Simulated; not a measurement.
# LiGeH3: what a guessed cell relaxes into

Aim: relax a trial structure of LiGeH3 and see where it ends.

Method: DFT PBE, scalar-relativistic, plane waves, PAW.

### 1 The starting structure

It takes space group P6_3/mmc (No. 194, hexagonal). The conventional cell has a = 5.884 Å, b = 5.884 Å, c = 4.942 Å, α = 90.00°, β = 90.00°, γ = 120.00°. Li (site symmetry -6m2) has 12 H at 2.94 to 3.00 Å as nearest neighbours. Ge (site symmetry -3m) has 6 H at 2.10 Å as nearest neighbours. Around H (site symmetry mm2) lie 2 Ge at 2.10 Å and 4 Li at 2.94 to 3.00 Å.

Structure file:

```
CELL_PARAMETERS angstrom
5.88357 0.00000 0.00000
-2.94178 5.09532 0.00000
0.00000 0.00000 4.94220
ATOMIC_POSITIONS crystal
Li 0.33333 0.66667 0.75000
Li 0.66667 0.33333 0.25000
Ge 0.00000 0.00000 0.00000
Ge 0.00000 0.00000 0.50000
H 0.83333 0.66667 0.75000
H 0.33333 0.16667 0.75000
H 0.83333 0.16667 0.75000
H 0.16667 0.33333 0.25000
H 0.66667 0.83333 0.25000
H 0.16667 0.83333 0.25000
```

A structure generator made this guess: perovskite family, AX3 layers stacked AB|A (P6_3/mmc, No. 194). Lengths come from tabulated atomic sizes and are only a guess.

### 2 Probe: one point on a coarse mesh

input.yaml reads:

```yaml
crystal:
  lattice:
    - [5.88357, 0.0, 0.0]
    - [-2.941785, 5.09532108, 0.0]
    - [0.0, 0.0, 4.9421988]
  atoms:
    - { symbol: Li, position: [0.33333333, 0.66666667, 0.75] }
    - { symbol: Li, position: [0.66666667, 0.33333333, 0.25] }
    - { symbol: Ge, position: [0.0, 0.0, 0.0] }
    - { symbol: Ge, position: [0.0, 0.0, 0.5] }
    - { symbol: H, position: [0.83333333, 0.66666667, 0.75] }
    - { symbol: H, position: [0.33333333, 0.16666667, 0.75] }
    - { symbol: H, position: [0.83333333, 0.16666667, 0.75] }
    - { symbol: H, position: [0.16666667, 0.33333333, 0.25] }
    - { symbol: H, position: [0.66666667, 0.83333333, 0.25] }
    - { symbol: H, position: [0.16666667, 0.83333333, 0.25] }
basis:
  ecutwfc: 420
kpoints:
  mp_grid: { grid: [3, 3, 4] }
hamiltonian:
  xc: pbe
scf:
  occupations: { method: gaussian, width: 0.1 }
  lower_state_search: "off"
output:
  forces: true
  stress: true
  eigenvalues: true
```

Started as:

```bash
$ dft run input.yaml --threads 1 --pin off --max-ram 2048MiB --backend cpu --events-out ev --progress --plain --runs-dir out
```

The log of the run (excerpt; [...] marks lines left out):

```text
[...]
SCF converged after 7 iterations
Free energy (F): -9088.818822 eV
[...]
E sigma→0 (E₀):  -9088.815676 eV
Entropy (-TS):   -0.006291 eV (-0.629 meV/atom)
Fermi energy:    3.055649 eV
[...]
--- Forces (eV/Å), atoms counted from 1 ---
  atom   1  Li    -0.00000000    -0.00000000     0.00000000
  atom   2  Li     0.00000000     0.00000000     0.00000000
  atom   3  Ge     0.00000000    -0.00000000     0.00000000
  atom   4  Ge     0.00000000     0.00000000     0.00000000
  atom   5  H     -0.00000000     0.08063711     0.00000000
  atom   6  H     -0.06983378    -0.04031855     0.00000000
  atom   7  H      0.06983378    -0.04031855     0.00000000
  atom   8  H     -0.00000000    -0.08063711     0.00000000
[...]
--- Stress (GPa, compression-positive) ---
       -2.768639       0.000000       0.000000
       -0.000000      -2.768639       0.000000
        0.000000       0.000000       2.586077
  P = ⅓ Tr σ = -0.9837 GPa (-9.837 kbar)
--- Band table (eV; the first three rows and the last of 9) ---
[...]
```

Run time: 2.8 s. Hardware: 1 thread of Arm Neoverse V1, shared host; peak memory 0.37 GiB.

From the probe: pressure -1.0 GPa, largest force 0.08 eV/Å, gap on this mesh none (metal). 

[end of part 1 of 4]
